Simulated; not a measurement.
# YMo: a trial structure relaxed, part 2 of 4

Where does YMo go from the start given, caesium chloride type (Pm-3m, No. 221)?

DFT PBE, scalar-relativistic, plane waves, PAW. Earlier steps stand in the parts before.

## 5. Stability test: the unmoved cell on a coarse mesh

input.yaml

```yaml
crystal:
  lattice:
    - [3.5064226443, 0.0, 0.0]
    - [0.0, 7.0128452887, 0.0]
    - [0.0, 0.0, 7.0128452887]
  atoms:
    - { symbol: "Y", position: [0.0, 0.5, 0.0] }
    - { symbol: "Y", position: [0.0, 0.5, 0.5] }
    - { symbol: "Y", position: [0.0, 1.0, 0.0] }
    - { symbol: "Y", position: [0.0, 0.0, 0.5] }
    - { symbol: Mo, position: [0.5, 0.25, 0.25] }
    - { symbol: Mo, position: [0.5, 0.25, 0.75] }
    - { symbol: Mo, position: [0.5, 0.75, 0.25] }
    - { symbol: Mo, position: [0.5, 0.75, 0.75] }
basis:
  ecutwfc: 420
kpoints:
  mp_grid: { grid: [6, 4, 4] }
hamiltonian:
  xc: pbe
scf:
  occupations: { method: gaussian, width: 0.1 }
output:
  forces: true
  stress: true
  eigenvalues: true
```

The run is started by

```console
> dft run input.yaml --threads 1 --pin off --max-ram 2560MiB --backend cpu --events-out ev --progress --plain --runs-dir out
```

What it wrote, cut to the lines that bear on the results:

```text
Warning: RAYON_NUM_THREADS=1 ignored (pool sized by the plan → 1); use --threads N
[...]
Pseudopotentials: kind: paw
Pseudopotential: Y, paw, valence charge 11, recommended cutoff 420 eV (normal), Y.paw
Pseudopotential: Mo, paw, valence charge 14, recommended cutoff 420 eV (normal), Mo.paw
Functional definition: PBE
[...]
Crystal: 8 atoms, lattice volume = 172.446 Å³
[...]
  atom   5  Mo     0.00000000    -0.00000000     0.00000000
  atom   6  Mo     0.00000000    -0.00000000     0.00000000
  atom   7  Mo    -0.00000000    -0.00000000     0.00000000
  atom   8  Mo     0.00000000     0.00000000     0.00000000
[...]
--- Stress (GPa, compression-positive) ---
       -0.013458      -0.000000       0.000000
        0.000000      -0.094773       0.000000
       -0.000000       0.000000      -0.094773
  P = ⅓ Tr σ = -0.0677 GPa (-0.677 kbar)
--- Band table (eV; the first three rows and the last of 24) ---
[...]
```

Run time: 12 s. Hardware: 1 thread of Intel Xeon Platinum 8488C (Sapphire Rapids), shared host; peak memory 0.53 GiB.

The cell is 4 times the relaxed one, so that distortions of longer period can show.

(Part 2 of 4 ends here.)
